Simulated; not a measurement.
**CaRu: candidate structures**

2 trial structures of CaRu are relaxed, then compared.


Method: DFT PBE, scalar-relativistic, plane waves, PAW.

## 1. The structure to begin with

Symmetry: P6/mmm, No. 191, hexagonal system. Conventional cell: a = 5.526 Å, b = 5.526 Å, c = 4.458 Å, α = 90.00°, β = 90.00°, γ = 120.00°. Ca (site symmetry mmm) is surrounded by 6 Ru at 2.74 to 2.76 Å and 4 Ca at 2.76 Å. Around Ru (site symmetry 6/mmm) lie 6 Ca at 2.76 Å. Around Ru (site symmetry -6m2) lie 6 Ca at 2.74 Å.

Structure file:

```
CELL_PARAMETERS angstrom
5.52598 0.00000 0.00000
-2.76299 4.78564 0.00000
0.00000 0.00000 4.45846
ATOMIC_POSITIONS crystal
Ca 0.50000 0.00000 0.00000
Ca 0.50000 0.50000 0.00000
Ca 0.00000 0.50000 0.00000
Ru 0.00000 0.00000 0.00000
Ru 0.33333 0.66667 0.50000
Ru 0.66667 0.33333 0.50000
```

This is candidate A: CoSn type (P6/mmm, No. 191).

## 2. A first look at the start (candidate A)

input.yaml reads:

```yaml
crystal:
  lattice:
    - [5.5259787712, 0.0, 0.0]
    - [-2.7629893856, 4.7856379966, 0.0]
    - [0.0, 0.0, 4.4584601449]
  atoms:
    - { symbol: Ca, position: [0.5, 0.0, 0.0] }
    - { symbol: Ca, position: [0.5, 0.5, 0.0] }
    - { symbol: Ca, position: [0.0, 0.5, 0.0] }
    - { symbol: Ru, position: [0.0, 0.0, 0.0] }
    - { symbol: Ru, position: [0.3333333333, 0.6666666667, 0.5] }
    - { symbol: Ru, position: [0.6666666667, 0.3333333333, 0.5] }
basis:
  ecutwfc: 420
kpoints:
  mp_grid: { grid: [6, 6, 4] }
hamiltonian:
  xc: pbe
scf:
  occupations: { method: gaussian, width: 0.1 }
  lower_state_search: "off"
output:
  forces: true
  stress: true
  eigenvalues: true
```

On the command line:

```bash
$ dft run input.yaml --threads 1 --pin off --max-ram 2560MiB --backend cpu --events-out ev --progress --plain --runs-dir out
```

The program printed, cut to the lines that bear on the results:

```text
[...]
SCF converged after 9 iterations
Free energy (F): -23077.057514 eV
[...]
E sigma→0 (E₀):  -23077.042378 eV
Entropy (-TS):   -0.030272 eV (-5.045 meV/atom)
Fermi energy:    12.640382 eV
[...]
--- Forces (eV/Å), atoms counted from 1 ---
  atom   1  Ca    -0.00000000     0.00000000     0.00000000
  atom   2  Ca    -0.00000000     0.00000000     0.00000000
  atom   3  Ca     0.00000000     0.00000000     0.00000000
  atom   4  Ru     0.00000000     0.00000000     0.00000000
  atom   5  Ru     0.00000000    -0.00000000    -0.00000000
  atom   6  Ru    -0.00000000     0.00000000     0.00000000
[...]
--- Stress (GPa, compression-positive) ---
       12.961131      -0.000000      -0.000000
       -0.000000      12.961131       0.000000
       -0.000000       0.000000       8.550574
  P = ⅓ Tr σ = 11.4909 GPa (114.909 kbar)
--- Band table (eV; the first three rows and the last of 21) ---
[...]
```

Wall time 5.7 s (1 thread of Arm Neoverse V2, shared host); peak memory 0.39 GiB.

The probe gives pressure 11.5 GPa, largest force 0.00 eV/Å, gap on this mesh none (metal). Stress or forces are large, so a loose relaxation on a coarse mesh comes first.

## 3. Rough relaxation on the coarse mesh (candidate A)

input.yaml: that of step 2 with these lines changed.

```diff
@@ -25 +25,6 @@
   eigenvalues: true
+relax:
+  adjacent_minimum: "off"
+  f_tol: 0.04
+  max_steps: 70
+  cell: { stress_tol: 0.4 }
```

On the command line:

```bash
$ dft run input.yaml --threads 1 --pin off --max-ram 2560MiB --backend cpu --events-out ev --progress --plain --runs-dir out
```

The program printed:

```text
Warning: RAYON_NUM_THREADS=1 ignored (pool sized by the plan → 1); use --threads N
Engine: dft, aarch64-unknown-linux-gnu
Pseudopotentials: kind: paw
Pseudopotential: Ca, paw, valence charge 10, recommended cutoff 420 eV (normal), Ca.paw
Pseudopotential: Ru, paw, valence charge 16, recommended cutoff 420 eV (normal), Ru.paw
Functional definition: PBE
  parameter kappa = 0.804
  parameter beta = 0.06672455060314922
  exchange = pbe_x(kappa = kappa, mu = beta*pi^2/3)
  correlation = pbe_c(beta = beta)
Crystal: 6 atoms, lattice volume = 117.905 Å³
Basis set: ecut = 420 eV, 2301 PW (Γ), exchange–correlation on 80×80×60 points (8 copies of the dense FFT grid, shifted against one another)
Bands: 47, of which v1, the nominal top of the filled ones, is band 39 counted from 1 (38 counted from 0)
Symmetry: 24 space group operations
Space group: P6/mmm (ITA 191), of the structure as read, at distance tolerance 4.9e-5 Å
k-points: 21 of 144
Non-local potential: Ca, projectors of the file, l = 0: 3, l = 1: 2, l = 2: 2
Non-local potential: Ru, projectors of the file, l = 0: 3, l = 1: 2, l = 2: 2, l = 3: 1
PAW form: soft (Blöchl's): semilocal exchange-correlation on the pseudo side does not see the compensation charge
PAW one-centre angular grid: Ca, 110 points (default); XC on 64 Gauss nodes
PAW one-centre angular grid: Ru, 590 points (default); XC on 64 Gauss nodes
Initial density: superposition of atomic densities (neutral atoms: chi_scale 0, normalization atom), corrected by the library's trained network
Initial wavefunctions: pseudopotential atomic-orbital guess
Functional: x = pbe(κ = 0.804, μ = 0.2195149727645171), c = pbe(β = 0.06672455060314922)
SCF iter   1: F=—  HF=-23077.064724 eV  |F-HF|=—  |Δ(HF+E_count)|=         —  Δρ=8.97e-3  dr2=6.98e-2  ethr=1.77e-3  ⟨swp⟩=6.6  Hψ=3975  notcnv=0
preconditioner: auto → Kerker (q_TF=auto, 2.547 Å⁻¹)  [metal: Δε(μ)=0.021 eV  Ē_g=10.541 eV  σ=0.100 eV  W_gap=0.12  n_scr=26 (ndim 8)  ℏωp=23.7 eV  f_vac=0.008  D(μ)=5.49/eV (n_scr^D=46)]
SCF iter   2: F=—  HF=-23077.058555 eV  |F-HF|=—  |Δ(HF+E_count)|=   6.17e-3  Δρ=4.05e-3  dr2=1.53e-2  ethr=8.94e-5  ⟨swp⟩=1.4  Hψ=1186  notcnv=0  defer=1
SCF iter   3: F=—  HF=-23077.057358 eV  |F-HF|=—  |Δ(HF+E_count)|=   1.20e-3  Δρ=1.12e-3  dr2=1.25e-3  ethr=1.96e-5  ⟨swp⟩=2.3  Hψ=1357  notcnv=0  defer=1
SCF iter   4: F=—  HF=-23077.057513 eV  |F-HF|=—  |Δ(HF+E_count)|=   1.55e-4  Δρ=4.05e-4  dr2=3.24e-4  ethr=1.61e-6  ⟨swp⟩=2.4  Hψ=1662  notcnv=0  defer=1
SCF iter   5: F=—  HF=-23077.057555 eV  |F-HF|=—  |Δ(HF+E_count)|=   4.16e-5  Δρ=1.42e-4  dr2=4.17e-5  ethr=4.15e-7  ⟨swp⟩=2.0  Hψ=1212  notcnv=0  defer=1
SCF iter   6: F=—  HF=-23077.057514 eV  |F-HF|=—  |Δ(HF+E_count)|=   4.10e-5  Δρ=4.66e-5  dr2=5.72e-6  ethr=5.34e-8  ⟨swp⟩=2.0  Hψ=1425  notcnv=0  defer=1
SCF iter   7: F=—  HF=-23077.057514 eV  |F-HF|=—  |Δ(HF+E_count)|=   3.32e-7  Δρ=1.86e-5  dr2=1.17e-6  ethr=7.34e-9  ⟨swp⟩=2.0  Hψ=1329  notcnv=0  defer=1
SCF iter   8: F=—  HF=-23077.057514 eV  |F-HF|=—  |Δ(HF+E_count)|=   1.64e-7  Δρ=6.59e-6  dr2=1.06e-7  ethr=1.50e-9  ⟨swp⟩=2.0  Hψ=1232  notcnv=0  defer=1
SCF iter   9: F=-23077.057514 eV  HF=-23077.057514 eV  |F-HF|=6.00e-10  |Δ(HF+E_count)|=   1.22e-8  Δρ=1.23e-6  dr2=2.62e-9  ethr=1.28e-10  ⟨swp⟩=8.5  Hψ=3680  notcnv=0
SCF 1 converged in 9 iterations: F = -23077.057514 eV  dr2 = 2.62e-9
relax step   1: F+E_penalty+E_count = -23077.05751395 eV  Δ(F+E_penalty+E_count) = +0.000e0 eV  max|allowed force component| = 7.710e-17 eV/Å  Δτ_max = 0.0000 Å  P = +11.491 GPa  Ω = 117.905 Å³  (9 SCF iters, dr2 threshold 1.00e-7 eV, accepted)
Crystal: 6 atoms, lattice volume = 133.255 Å³
Basis set: ecut = 420 eV, 2607 PW (Γ), exchange–correlation on 80×80×60 points (8 copies of the dense FFT grid, shifted against one another)
Initial density: handed on by an earlier stage of this run
Initial wavefunctions: those handed on with the density
SCF iter   1: F=—  HF=-23078.132787 eV  |F-HF|=—  |Δ(HF+E_count)|=         —  Δρ=2.92e-2  dr2=2.48e0  ethr=3.10e-3  ⟨swp⟩=6.2  Hψ=3791  notcnv=0
preconditioner: auto → LDOS  [metal: Δε(μ)=0.027 eV  Ē_g=10.222 eV  σ=0.100 eV  W_gap=0.15  n_scr=26 (ndim 8)  ℏωp=22.3 eV  f_vac=0.011  D(μ)=10.49/eV (n_scr^D=136)  β→1.0]
SCF iter   2: F=—  HF=-23077.993693 eV  |F-HF|=—  |Δ(HF+E_count)|=   1.39e-1  Δρ=3.27e-2  dr2=2.35e0  ethr=3.10e-3  ⟨swp⟩=2.3  Hψ=1610  notcnv=0  defer=39
preconditioner: auto → Kerker (q_TF=auto, 2.495 Å⁻¹)  [metal: Δε(μ)=0.015 eV  Ē_g=9.814 eV  σ=0.100 eV  W_gap=0.09  n_scr=26 (ndim 8)  ℏωp=21.8 eV  f_vac=0.006  D(μ)=6.80/eV (n_scr^D=70)  β→0.5]
SCF iter   3: F=—  HF=-23077.762578 eV  |F-HF|=—  |Δ(HF+E_count)|=   2.31e-1  Δρ=7.73e-3  dr2=1.86e-1  ethr=3.01e-3  ⟨swp⟩=2.0  Hψ=1378  notcnv=0  defer=39
SCF iter   4: F=—  HF=-23077.752864 eV  |F-HF|=—  |Δ(HF+E_count)|=   9.71e-3  Δρ=3.67e-3  dr2=3.27e-2  ethr=2.38e-4  ⟨swp⟩=1.0  Hψ=1137  notcnv=0  defer=38
SCF iter   5: F=—  HF=-23077.751273 eV  |F-HF|=—  |Δ(HF+E_count)|=   1.59e-3  Δρ=1.16e-3  dr2=3.03e-3  ethr=4.20e-5  ⟨swp⟩=2.0  Hψ=1247  notcnv=0  defer=38
SCF iter   6: F=—  HF=-23077.751049 eV  |F-HF|=—  |Δ(HF+E_count)|=   2.24e-4  Δρ=4.10e-4  dr2=4.20e-4  ethr=3.88e-6  ⟨swp⟩=1.8  Hψ=1230  notcnv=0  defer=38
SCF iter   7: F=—  HF=-23077.750921 eV  |F-HF|=—  |Δ(HF+E_count)|=   1.28e-4  Δρ=9.42e-5  dr2=2.95e-5  ethr=5.38e-7  ⟨swp⟩=2.0  Hψ=1152  notcnv=0  defer=38
SCF iter   8: F=—  HF=-23077.750922 eV  |F-HF|=—  |Δ(HF+E_count)|=   9.74e-7  Δρ=3.40e-5  dr2=2.93e-6  ethr=3.79e-8  ⟨swp⟩=2.0  Hψ=1193  notcnv=0  defer=38
SCF iter   9: F=-23077.750923 eV  HF=-23077.750923 eV  |F-HF|=3.69e-8  |Δ(HF+E_count)|=   6.44e-7  Δρ=1.11e-5  dr2=2.56e-7  ethr=7.69e-10  ⟨swp⟩=9.8  Hψ=3990  notcnv=0
SCF 2 converged in 9 iterations: F = -23077.750923 eV  dr2 = 2.56e-7
relax step   2: F+E_penalty+E_count = -23077.75092290 eV  Δ(F+E_penalty+E_count) = -6.934e-1 eV  max|allowed force component| = 6.476e-17 eV/Å  Δτ_max = 0.0000 Å  P = +2.852 GPa  Ω = 133.255 Å³  energy of the carried Pulay correction = -2.341e-3 eV  (9 SCF iters, dr2 threshold 6.00e-7 eV, accepted)
Crystal: 6 atoms, lattice volume = 140.242 Å³
Basis set: ecut = 420 eV, 2745 PW (Γ), exchange–correlation on 80×80×60 points (8 copies of the dense FFT grid, shifted against one another)
iter 1 solved again at ethr=1.09e-3 eV; its pass at ethr=3.10e-3 eV (dr2=8.52e-1 eV) is discarded
SCF iter   1: F=—  HF=-23077.991961 eV  |F-HF|=—  |Δ(HF+E_count)|=         —  Δρ=1.66e-2  dr2=8.54e-1  ethr=1.09e-3  ⟨swp⟩=1.0  Hψ=5044  notcnv=0
preconditioner: auto → Kerker (q_TF=auto, 2.474 Å⁻¹)  [metal: Δε(μ)=0.011 eV  Ē_g=10.184 eV  σ=0.100 eV  W_gap=0.06  n_scr=32 (ndim 8)  ℏωp=21.7 eV  f_vac=0.005  D(μ)=11.94/eV (n_scr^D=148)]
SCF iter   2: F=—  HF=-23077.920436 eV  |F-HF|=—  |Δ(HF+E_count)|=   7.15e-2  Δρ=5.90e-3  dr2=1.41e-1  ethr=1.09e-3  ⟨swp⟩=1.7  Hψ=1030  notcnv=0
SCF iter   3: F=—  HF=-23077.905474 eV  |F-HF|=—  |Δ(HF+E_count)|=   1.50e-2  Δρ=1.98e-3  dr2=1.70e-2  ethr=1.80e-4  ⟨swp⟩=1.4  Hψ=997  notcnv=0
SCF iter   4: F=—  HF=-23077.903431 eV  |F-HF|=—  |Δ(HF+E_count)|=   2.04e-3  Δρ=6.21e-4  dr2=7.51e-4  ethr=2.18e-5  ⟨swp⟩=1.8  Hψ=1114  notcnv=0
SCF iter   5: F=—  HF=-23077.903340 eV  |F-HF|=—  |Δ(HF+E_count)|=   9.11e-5  Δρ=2.00e-4  dr2=1.08e-4  ethr=9.62e-7  ⟨swp⟩=2.0  Hψ=1579  notcnv=0
SCF iter   6: F=—  HF=-23077.903265 eV  |F-HF|=—  |Δ(HF+E_count)|=   7.52e-5  Δρ=8.49e-5  dr2=2.61e-5  ethr=1.38e-7  ⟨swp⟩=2.0  Hψ=1052  notcnv=0
SCF iter   7: F=—  HF=-23077.903265 eV  |F-HF|=—  |Δ(HF+E_count)|=   1.49e-7  Δρ=4.42e-5  dr2=4.51e-6  ethr=3.34e-8  ⟨swp⟩=1.8  Hψ=1031  notcnv=0
SCF iter   8: F=-23077.903265 eV  HF=-23077.903265 eV  |F-HF|=1.49e-7  |Δ(HF+E_count)|=   6.77e-9  Δρ=1.30e-5  dr2=3.50e-7  ethr=7.69e-10  ⟨swp⟩=4.1  Hψ=4047  notcnv=0
SCF 3 converged in 8 iterations: F = -23077.903265 eV  dr2 = 3.50e-7
relax step   3: F+E_penalty+E_count = -23077.90326454 eV  Δ(F+E_penalty+E_count) = -1.523e-1 eV  max|allowed force component| = 6.206e-17 eV/Å  Δτ_max = 0.0000 Å  P = +0.671 GPa  Ω = 140.242 Å³  energy of the carried Pulay correction = -3.392e-3 eV  (8 SCF iters, dr2 threshold 6.00e-7 eV, accepted)
[... 12 lines left out ...]
relax step   4: F+E_penalty+E_count = -23077.92062162 eV  Δ(F+E_penalty+E_count) = -1.736e-2 eV  max|allowed force component| = 7.324e-17 eV/Å  Δτ_max = 0.0000 Å  P = +0.055 GPa  Ω = 142.747 Å³  energy of the carried Pulay correction = -3.769e-3 eV  (7 SCF iters, dr2 threshold 6.00e-7 eV, accepted)
[... 11 lines left out ...]
relax step   5: F+E_penalty+E_count = -23077.93499116 eV  Δ(F+E_penalty+E_count) = -1.437e-2 eV  max|allowed force component| = 7.633e-17 eV/Å  Δτ_max = 0.0000 Å  P = +0.295 GPa  Ω = 142.747 Å³  stress off target by 4.65e-1 GPa  SCF on the basis re-selected at this cell (its energy is not comparable with the rows above)  (6 SCF iters)
[... 12 lines left out ...]
relax step   6: F+E_penalty+E_count = -23077.93783836 eV  Δ(F+E_penalty+E_count) = -2.847e-3 eV  max|allowed force component| = 3.855e-18 eV/Å  Δτ_max = 0.0000 Å  P = +0.070 GPa  Ω = 143.884 Å³  energy of the carried Pulay correction = -1.653e-4 eV  (6 SCF iters, dr2 threshold 5.40e-7 eV, accepted)
iter 1 solved again at ethr=3.20e-6 eV; its pass at ethr=3.10e-3 eV (dr2=2.49e-3 eV) is discarded
SCF iter   1: F=—  HF=-23077.938002 eV  |F-HF|=—  |Δ(HF+E_count)|=         —  Δρ=2.28e-5  dr2=4.28e-7  ethr=3.20e-6  ⟨swp⟩=2.5  Hψ=5728  notcnv=0
eigensolver tolerance schedule: the retry pair's looser diagonalisation over-reported the residual by 5818.26 of it (diagonalisation noise at an unbounded share of the residual, at the tolerance the schedule requests for it); recorded, not acted on — ethr = c·dr2/N_el stays at c = 1.0e-1
preconditioner: auto → Kerker (q_TF=auto, 2.464 Å⁻¹)  [metal: Δε(μ)=0.019 eV  Ē_g=2.754 eV  σ=0.100 eV  W_gap=0.11  n_scr=32 (ndim 8)  ℏωp=17.0 eV  f_vac=0.000  D(μ)=10.20/eV (n_scr^D=124)]
SCF iter   2: F=—  HF=-23077.937972 eV  |F-HF|=—  |Δ(HF+E_count)|=   3.04e-5  Δρ=1.28e-5  dr2=3.21e-7  ethr=5.49e-10  ⟨swp⟩=3.0  Hψ=2097  notcnv=0
SCF iter   3: F=—  HF=-23077.937972 eV  |F-HF|=—  |Δ(HF+E_count)|=   1.39e-7  Δρ=4.81e-6  dr2=9.69e-8  ethr=4.12e-10  ⟨swp⟩=1.2  Hψ=991  notcnv=0
SCF iter   4: F=—  HF=-23077.937972 eV  |F-HF|=—  |Δ(HF+E_count)|=   2.43e-9  Δρ=1.95e-6  dr2=1.14e-8  ethr=1.24e-10  ⟨swp⟩=2.0  Hψ=1227  notcnv=0
iter 5 did not close the SCF: its close was put off for the readings that it lacked (scf_convergence_deferred on its scf_iter line)
SCF iter   5: F=-23077.937972 eV  HF=-23077.937972 eV  |F-HF|=9.02e-10  |Δ(HF+E_count)|=   1.04e-9  Δρ=7.05e-7  dr2=1.19e-9  ethr=1.46e-11  ⟨swp⟩=2.0  Hψ=1297  notcnv=0
SCF iter   6: F=-23077.937972 eV  HF=-23077.937972 eV  |F-HF|=5.09e-11  |Δ(HF+E_count)|=  7.28e-12  Δρ=1.86e-7  dr2=8.32e-11  ethr=1.53e-12  ⟨swp⟩=2.3  Hψ=2977  notcnv=0
SCF 7 converged in 6 iterations: F = -23077.937972 eV  dr2 = 8.32e-11
relax step   7: F+E_penalty+E_count = -23077.93797169 eV  Δ(F+E_penalty+E_count) = -1.333e-4 eV  max|allowed force component| = 6.939e-18 eV/Å  Δτ_max = 0.0000 Å  P = +0.066 GPa  Ω = 143.884 Å³  stress off target by 9.95e-2 GPa  SCF on the basis re-selected at this cell (its energy is not comparable with the rows above)  (6 SCF iters)
basis re-selected at this cell: Δ(F+E_penalty+E_count) = -1.333e-4 eV, ΔP = -0.004 GPa vs the last step (what re-selecting the basis moved, of the pressure what is left beyond the Pulay correction that the steps carried, after the strain that the cell walked since its last selection, with what the two solves' SCF thresholds leave and, on support functions, any second-order correction that the steps lacked; it is no measure of the basis error at this ecutwfc). This SCF's stress stands 9.95e-2 GPa from its target on what of the cell is left free (relax.cell.stress_tol is 4.00e-1 GPa) and its largest allowed force component is 6.94e-18 eV/Å (relax.f_tol is 4.00e-2 eV/Å): within both
SCF converged after 6 iterations
Free energy (F): -23077.937972 eV
Harris-Foulkes:  -23077.937972 eV  (|F-HF|=5.09e-11)
Internal energy: -23077.886972 eV  (E = F + TS)
E sigma→0 (E₀):  -23077.912472 eV
Entropy (-TS):   -0.050999 eV (-8.500 meV/atom)
Fermi energy:    9.752097 eV
--- Per-component energies (eV) ---
  E_band       = -1050.526905
  E_kinetic    = 2396.348252
  E_local      = -8395.033685  (includes V_loc(G=0)·N_el)
  E_nonlocal   = 1238.626856
  E_hartree    = 2902.472830
  E_xc         = -978.653772
  E_vxc        = -1224.403314  (∫ρ·V_xc dr)
  E_paw        = -12965.263722  (= ΣΔE_a)
  E_vpaw       = -871.009512  (= ΣTr[D̂ρ^β])
  E_aug_tail   = -0.000558  (compensation charges beyond the density's cutoff)
  E_ewald      = -7276.383173
  E_smearing   = -0.050999  (= −TS)
  E_closure    = -0.000000  (closes the sum)
  Σ components = -23077.937972   (vs F -23077.937972, Δ=0.00e0)
--- Forces (eV/Å), atoms counted from 1 ---
  atom   1  Ca    -0.00000000    -0.00000000     0.00000000
  atom   2  Ca    -0.00000000    -0.00000000     0.00000000
  atom   3  Ca    -0.00000000     0.00000000     0.00000000
  atom   4  Ru     0.00000000    -0.00000000     0.00000000
  atom   5  Ru    -0.00000000     0.00000000     0.00000000
  atom   6  Ru    -0.00000000     0.00000000    -0.00000000
  max |Σ_I F_I| component: 1.39e-17 eV/Å
--- Stress (GPa, compression-positive) ---
        0.099545       0.000000      -0.000000
        0.000000       0.099545      -0.000000
       -0.000000      -0.000000      -0.000127
  P = ⅓ Tr σ = 0.0663 GPa (0.663 kbar)
--- Band table (eV; the first three rows and the last of 21) ---
  k-point 0: bands = ["-61.4661", "-61.4640", "-61.3664", "-31.6233", "-31.6233", "-31.5945", "-31.5945", "-31.5768", "-31.3706", "-31.3647", "-31.3400", "-31.3400", "-29.9587", "-29.8006", "-29.8006", "-11.7651", "-11.2381", "-11.2381", "-10.9667", "-10.8544", "-10.8544", "-10.6988", "-10.6792", "-10.6792", "5.8135", "7.5045", "8.5017", "8.5017", "8.6010", "8.6010", "8.6886", "8.6886", "8.8393", "8.9661", "9.0543", "9.0543", "9.2227", "9.2227", "9.6954", "9.6954", "10.1514", "11.5572", "11.9972", "11.9972", "12.6932", "13.1013", "13.1013"]
  k-point 1: bands = ["-61.4661", "-61.4640", "-61.3664", "-31.6194", "-31.6194", "-31.5944", "-31.5944", "-31.5773", "-31.3892", "-31.3664", "-31.3400", "-31.3400", "-29.9362", "-29.8057", "-29.8057", "-11.7431", "-11.2408", "-11.2408", "-11.0006", "-10.8531", "-10.8531", "-10.6982", "-10.6808", "-10.6808", "6.4100", "7.9026", "8.2806", "8.2806", "8.4649", "8.4649", "8.5140", "8.7909", "8.8487", "8.8487", "9.0443", "9.0443", "9.3093", "9.3093", "9.8839", "9.8839", "10.3372", "11.6323", "11.7427", "12.6499", "12.6499", "13.1945", "13.1945"]
  k-point 2: bands = ["-61.4660", "-61.4640", "-61.3664", "-31.6154", "-31.6154", "-31.5942", "-31.5942", "-31.5777", "-31.4072", "-31.3681", "-31.3400", "-31.3400", "-29.9141", "-29.8109", "-29.8109", "-11.7210", "-11.2435", "-11.2435", "-11.0341", "-10.8518", "-10.8518", "-10.6976", "-10.6823", "-10.6823", "7.5835", "7.8729", "8.0407", "8.0407", "8.1467", "8.3077", "8.3077", "9.1339", "9.1339", "9.2304", "9.2304", "9.3433", "9.3433", "9.4721", "9.5593", "9.9077", "9.9077", "10.5105", "11.7204", "13.2501", "13.2501", "13.2609", "13.2609"]
  k-point 20: bands = ["-61.4650", "-61.4650", "-61.3664", "-31.6173", "-31.6048", "-31.6048", "-31.5924", "-31.5776", "-31.3887", "-31.3887", "-31.3406", "-31.3406", "-29.8607", "-29.8607", "-29.8110", "-11.3328", "-11.3328", "-11.1024", "-10.9440", "-10.9440", "-10.8634", "-10.8634", "-10.8521", "-10.8473", "8.1242", "8.3174", "8.5469", "8.5469", "8.5785", "8.5785", "8.7464", "8.7464", "9.0471", "9.0471", "9.1866", "9.1866", "9.2555", "9.3790", "9.9948", "10.3722", "10.5907", "10.5907", "10.7701", "10.9660", "10.9660", "12.2974", "12.2974"]
--- Relaxed structure (5 steps of the walk, 5 accepted, 2 SCFs on fresh bases) ---
  F+E_penalty+E_count = -23077.93797169 eV   max|allowed force component| = 6.939e-18 eV/Å   (the final SCF, on the basis selected at the relaxed cell)
  cell:  # Å, volume = 143.8837 Å³
    - [6.10877727938916, 2.3737570885893037e-33, 1.3022358084577044e-33]
    - [-3.05438863969458, 5.290356310012202, 9.214380048202105e-18]
    - [1.0506675272712548e-33, 8.584424111041712e-18, 4.452177422876554]
  atoms:
    - { symbol: Ca, position: [0.49999999999999994, -9.746582560905696e-36, -1.2022658194850677e-36] }
    - { symbol: Ca, position: [0.49999999999999994, 0.49999999999999994, -1.925929944387236e-34] }
    - { symbol: Ca, position: [-8.39575794391798e-37, 0.49999999999999994, -1.925929944387236e-34] }
    - { symbol: Ru, position: [-5.915908604070695e-36, 1.9147318643843644e-34, -3.002149151579624e-36] }
    - { symbol: Ru, position: [0.3333333333333333, 0.6666666666666667, 0.49999999999999994] }
    - { symbol: Ru, position: [0.6666666666666666, 0.3333333333333333, 0.49999999999999994] }
```

Wall time 46 s (1 thread of Arm Neoverse V2, shared host); peak memory 0.43 GiB.

Relaxation path:

| step | energy from step 1 (eV/cell) | largest force component (eV/Å) | pressure (GPa) | volume (Å³) |
| --- | --- | --- | --- | --- |
| 1 | 0.0000 | 0.0000 | 11.49 | 117.91 |
| 2 | -0.6934 | 0.0000 | 2.85 | 133.26 |
| 3 | -0.8458 | 0.0000 | 0.67 | 140.24 |
| 4 | -0.8631 | 0.0000 | 0.05 | 142.75 |
| 5 | -0.8775 | 0.0000 | 0.29 | 142.75 |
| 6 | -0.8803 | 0.0000 | 0.07 | 143.88 |
| 7 | -0.8805 | 0.0000 | 0.07 | 143.88 |

Step 1 is the start. Steps 5, 7 each repeat the geometry before them on a plane-wave basis chosen anew, so the energy can jump there without any move.

|  | before | after | change |
| --- | --- | --- | --- |
| a (Å) | 5.526 | 6.109 | +10.5 % |
| b (Å) | 5.526 | 6.109 | +10.5 % |
| c (Å) | 4.458 | 4.452 | -0.1 % |
| volume (Å³/atom) | 19.65 | 23.98 | +22.0 % |
| shortest distance (Å) | 2.741 | 2.840 | +3.6 % |
| space group (0.01 Å) | P6/mmm | P6/mmm | same |

The run keeps the 24 symmetry operations of the start, so it could not have lowered the symmetry.

(Continued in part 2 of 2.)
